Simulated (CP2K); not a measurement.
# C2H7NSSn (SMILES C/N=[CH]/[SnH2][SH]): GFN0-xTB

Aim: the energy change on altering one bond length of C2H7NSSn at GFN0-xTB, from 2 runs. 

The calculation is run with CP2K 2026.2.

1 further run of the same task is left out (set aside as unsound or not needed).

### 1 The molecule

The species is C2H7NSSn (12 atoms), meant as a singlet with charge 0. SMILES: `C/N=[CH]/[SnH2][SH]`. Geometry: a rough force-field guess. This is one conformer, not always the lowest.

Bond lengths: C1–N2 1.403 Å, N2–C3 1.305 Å, C3–Sn4 2.147 Å, Sn4–S5 2.451 Å, C1–H6 1.157 Å, C1–H7 1.088 Å, C1–H8 1.121 Å, C3–H9 1.055 Å, Sn4–H10 1.791 Å, Sn4–H11 1.666 Å, S5–H12 1.401 Å. Some angles: C1–N2–C3 123.2°, N2–C3–Sn4 117.3°, C3–Sn4–S5 107.2°, N2–C1–H6 111.4°, N2–C1–H7 113.8°, N2–C1–H8 110.2°, N2–C3–H9 119.0°, Sn4–C3–H9 123.5°, C3–Sn4–H10 106.3°, C3–Sn4–H11 111.9°.

### 2 Energy and gradient at GFN0-xTB

Input file qs.inp:

```
&FORCE_EVAL
  METHOD QUICKSTEP
  &DFT
    # Quickstep
    &QS
      METHOD XTB
      EPS_DEFAULT 1.0E-10
      &XTB
        GFN_TYPE 0
        CHECK_ATOMIC_CHARGES F
      &END
    &END
    &POISSON
      PERIODIC NONE
      POISSON_SOLVER ANALYTIC
    &END
    &SCF
      SCF_GUESS ATOMIC
      EPS_SCF 1.0E-06
      MAX_SCF 150
      ADDED_MOS 4
      &DIAGONALIZATION
        ALGORITHM STANDARD
      &END
      &MIXING
        METHOD DIRECT_P_MIXING
        ALPHA 0.4
      &END
      &SMEAR ON
        METHOD FERMI_DIRAC
        ELECTRONIC_TEMPERATURE [K] 300
      &END
    &END
    # extra output
    &PRINT
      &MOMENTS
        PERIODIC F
        REFERENCE COM
        MAX_MOMENT 1
      &END
      &MO ON
        ENERGIES T
        OCCUPATION_NUMBERS T
        NDIGITS 6
        &EACH
          QS_SCF 0
        &END
        ADD_LAST NUMERIC
      &END
      &HIRSHFELD OFF
      &END
    &END
  &END
  # atoms, cell and kinds
  &SUBSYS
    &CELL
      ABC 13.9 15.1 16.7
      PERIODIC NONE
    &END
    &COORD
      C     -0.210100     1.221900     2.114500
      N      0.240800     0.245900     1.212600
      C     -0.092000     0.230300    -0.048900
      Sn     0.791800    -1.287700    -1.283000
      S     -0.087200    -0.983100    -3.550200
      H      0.077400     2.286100     1.762400
      H      0.159400     1.086400     3.128600
      H     -1.330300     1.250800     2.125500
      H     -0.706600     1.000800    -0.425200
      H      0.188700    -2.855800    -0.662100
      H      2.456700    -1.227700    -1.245200
      H     -1.411700    -1.023100    -3.095000
    &END
    &TOPOLOGY
      &CENTER_COORDINATES
      &END
    &END
  &END
  &PRINT
    &FORCES ON
    &END
  &END
&END

&GLOBAL
  PROJECT_NAME qs
  RUN_TYPE ENERGY_FORCE
  PRINT_LEVEL MEDIUM
&END
```

Command:

```
$ OMP_NUM_THREADS=1 cp2k.psmp -i qs.inp -o qs.out
```

Standard output, cut to the lines that bear on the results:

```text
CP2K| version string:                                       CP2K version 2026.2
[...]
 GLOBAL| Method name                                                        CP2K
[...]
 GLOBAL| Run type                                                   ENERGY_FORCE
[...]
                             - Atoms:                                         12
[...]
                             - Spherical basis functions:                     44
[...]
 Number of electrons:                                                         30
[...]
  Fermi energy:                                                -0.34337352784493
[...]
 TB_DIPOLE| Moment [Debye]         -1.16679699       1.10052486      -0.92268222
 TB_DIPOLE| Derivative [a.u.]       0.00000000       0.00000000       0.00000000
[...]
 ENERGY| Total FORCE_EVAL ( QS ) energy [hartree]            -16.730717728527186
 FORCES| Atomic forces [hartree/bohr]
 FORCES|   Atom     x               y               z               |f|
 FORCES|      1 -2.05552952E-02  4.39548071E-02 -1.30907183E-02   5.02584534E-02
 FORCES|      2  2.05410993E-03 -1.27903479E-02 -2.79187595E-02   3.07777435E-02
 FORCES|      3  2.91258204E-02 -1.63893592E-02  4.71470210E-02   5.77907094E-02
 FORCES|      4 -2.60854401E-02 -1.05338364E-02 -1.38005059E-02   3.13347388E-02
 FORCES|      5 -1.42530873E-02 -3.99387991E-03  2.11586978E-02   2.58223172E-02
 FORCES|      6 -5.07741851E-03 -2.95688068E-02  1.04006795E-02   3.17532462E-02
 FORCES|      7  1.36620767E-03 -3.29535354E-03 -2.63080936E-03   4.43249775E-03
 FORCES|      8  1.43632332E-02 -1.45843416E-03  3.34687874E-03   1.48199560E-02
 FORCES|      9 -1.85810740E-02  2.08530484E-02 -1.17650401E-02   3.03071297E-02
 FORCES|     10  1.25618667E-02  1.62796685E-02 -6.12784649E-03   2.14564350E-02
 FORCES|     11  1.95938621E-03 -4.12852402E-03  4.17307309E-04   4.58890513E-03
 FORCES|     12  2.31216909E-02  1.07101777E-03 -7.13690455E-03   2.42217893E-02
 FORCES| Sum    -2.25514052E-16 -1.45499932E-16  3.02709247E-16
[...]
```

Wall time 0.26 s (1 thread of Arm Neoverse V1, shared host).

### 3 The distorted shape

Input file mol.inp:

```
&GLOBAL
  PROJECT mol
  RUN_TYPE ENERGY_FORCE
  PRINT_LEVEL MEDIUM
&END GLOBAL
&FORCE_EVAL
  METHOD Quickstep
  &DFT
    CHARGE 0
    MULTIPLICITY 1
    &QS
      METHOD XTB
      EPS_DEFAULT 1.0E-10
      &XTB
        GFN_TYPE 0
        CHECK_ATOMIC_CHARGES F
      &END XTB
    &END QS
    &POISSON
      PERIODIC NONE
      POISSON_SOLVER ANALYTIC
    &END POISSON
    &SCF
      SCF_GUESS ATOMIC
      EPS_SCF 1.0E-06
      MAX_SCF 150
      ADDED_MOS 4
      &DIAGONALIZATION
        ALGORITHM STANDARD
      &END DIAGONALIZATION
      &MIXING
        METHOD DIRECT_P_MIXING
        ALPHA 0.4
      &END MIXING
      &SMEAR ON
        METHOD FERMI_DIRAC
        ELECTRONIC_TEMPERATURE [K] 300
      &END SMEAR
    &END SCF
    &PRINT
      &MOMENTS
        PERIODIC F
        REFERENCE COM
        MAX_MOMENT 1
      &END MOMENTS
      &MO ON
        ENERGIES T
        OCCUPATION_NUMBERS T
        NDIGITS 6
        &EACH
          QS_SCF 0
        &END EACH
        ADD_LAST NUMERIC
      &END MO
      &HIRSHFELD OFF
      &END HIRSHFELD
    &END PRINT
  &END DFT
  &SUBSYS
    &CELL
      ABC [angstrom] 13.9 15.1 17.3
      PERIODIC NONE
    &END CELL
    &COORD
      C     -0.431812     1.303204     1.506008
      N      0.019088     0.327204     0.604108
      C     -0.313712     0.311604    -0.657392
      Sn     0.570088    -1.206396    -1.891492
      S     -0.308912    -0.901796    -4.158692
      H     -0.144312     2.367404     1.153908
      H      0.159400     1.086400     3.128600
      H     -1.552012     1.332104     1.517008
      H     -0.928312     1.082104    -1.033692
      H     -0.033012    -2.774496    -1.270592
      H      2.234988    -1.146396    -1.853692
      H     -1.633412    -0.941796    -3.703492
    &END COORD
    &TOPOLOGY
      &CENTER_COORDINATES
      &END CENTER_COORDINATES
    &END TOPOLOGY
  &END SUBSYS
  &PRINT
    &FORCES ON
    &END FORCES
  &END PRINT
&END FORCE_EVAL
```

Command:

```
$ OMP_NUM_THREADS=1 cp2k.psmp mol.inp > mol.out
```

Standard output, cut to the lines that bear on the results:

```text
CP2K| version string:                                       CP2K version 2026.2
[...]
 GLOBAL| Method name                                                        CP2K
[...]
 GLOBAL| Run type                                                   ENERGY_FORCE
[...]
                             - Atoms:                                         12
[...]
                             - Spherical basis functions:                     44
[...]
 Number of electrons:                                                         30
[...]
  Fermi energy:                                                -0.34325497351543
[...]
 TB_DIPOLE| Moment [Debye]         -1.82003625       1.10263859      -3.35571214
 TB_DIPOLE| Derivative [a.u.]       0.00000000       0.00000000       0.00000000
[...]
 ENERGY| Total FORCE_EVAL ( QS ) energy [hartree]            -16.640893575561318
 FORCES| Atomic forces [hartree/bohr]
 FORCES|   Atom     x               y               z               |f|
 FORCES|      1 -2.11163436E-03  2.51970823E-02  7.21137181E-03   2.62936464E-02
 FORCES|      2 -1.89583908E-03  1.85956833E-03 -4.52562843E-03   5.24723860E-03
 FORCES|      3  2.89208315E-02 -1.68180874E-02  4.58546670E-02   5.67618978E-02
 FORCES|      4 -2.62551683E-02 -9.95350000E-03 -1.27951027E-02   3.08564528E-02
 FORCES|      5 -1.42960179E-02 -3.94118726E-03  2.12056369E-02   2.58764009E-02
 FORCES|      6  2.95796420E-03 -3.03234473E-02  2.00012131E-02   3.64459810E-02
 FORCES|      7 -2.34184689E-02  6.86424517E-03 -6.78795077E-02   7.21330029E-02
 FORCES|      8  1.67769664E-02 -6.87398222E-03  1.48562281E-02   2.34398325E-02
 FORCES|      9 -1.83183317E-02  2.07047091E-02 -1.11689263E-02   2.98159549E-02
 FORCES|     10  1.25707115E-02  1.63233100E-02 -6.08615592E-03   2.14828893E-02
 FORCES|     11  1.95230776E-03 -4.11300918E-03  4.72807651E-04   4.57732424E-03
 FORCES|     12  2.31166788E-02  1.07429850E-03 -7.14660346E-03   2.42200102E-02
 FORCES| Sum     5.89805982E-17 -8.80372164E-17 -3.03576608E-17
[...]
```

It took 0.26 s on 1 thread of Arm Neoverse V1, shared host.

### 4 Results

At GFN0-xTB:

```
                                                         quantity         value
                                        first shape: total energy  -16.73072 Eh
           first shape: dipole moment (from atomic charges alone)        1.85 D
                                         first shape: HOMO energy     -11.30 eV
                                         first shape: LUMO energy      -8.45 eV
                                       first shape: HOMO–LUMO gap       2.85 eV
                                   first shape: dispersion energy  -9.19 kJ/mol
                            first shape: largest force on an atom    2.972 eV/Å
                                    distorted shape: total energy  -16.64089 Eh
       distorted shape: dipole moment (from atomic charges alone)        3.97 D
                                     distorted shape: HOMO energy     -11.29 eV
                                     distorted shape: LUMO energy      -8.44 eV
                                   distorted shape: HOMO–LUMO gap       2.85 eV
                               distorted shape: dispersion energy  -9.55 kJ/mol
                        distorted shape: largest force on an atom    3.709 eV/Å
energy change with the C1–H7 bond stretched from 1.088 to 1.741 Å      2.444 eV
```

What this shows: One bond (distorted shape) is far stretched, which a spin-restricted single reference describes badly. With the C1–H7 bond stretched from 1.088 to 1.741 Å the energy rises by 2.44 eV (236 kJ/mol). The first shape isn't relaxed at this level, so the change isn't measured from a minimum. A restricted reference can't describe the breaking bond well at this length. The largest force (first shape) is 2.97 eV/Å: the shape isn't a stationary point for this species at this level. The dipole (first shape) comes from point charges on the atoms alone, without atomic dipoles, so it is partial. The dipole (distorted shape) comes from point charges on the atoms alone, without atomic dipoles, so it is partial.
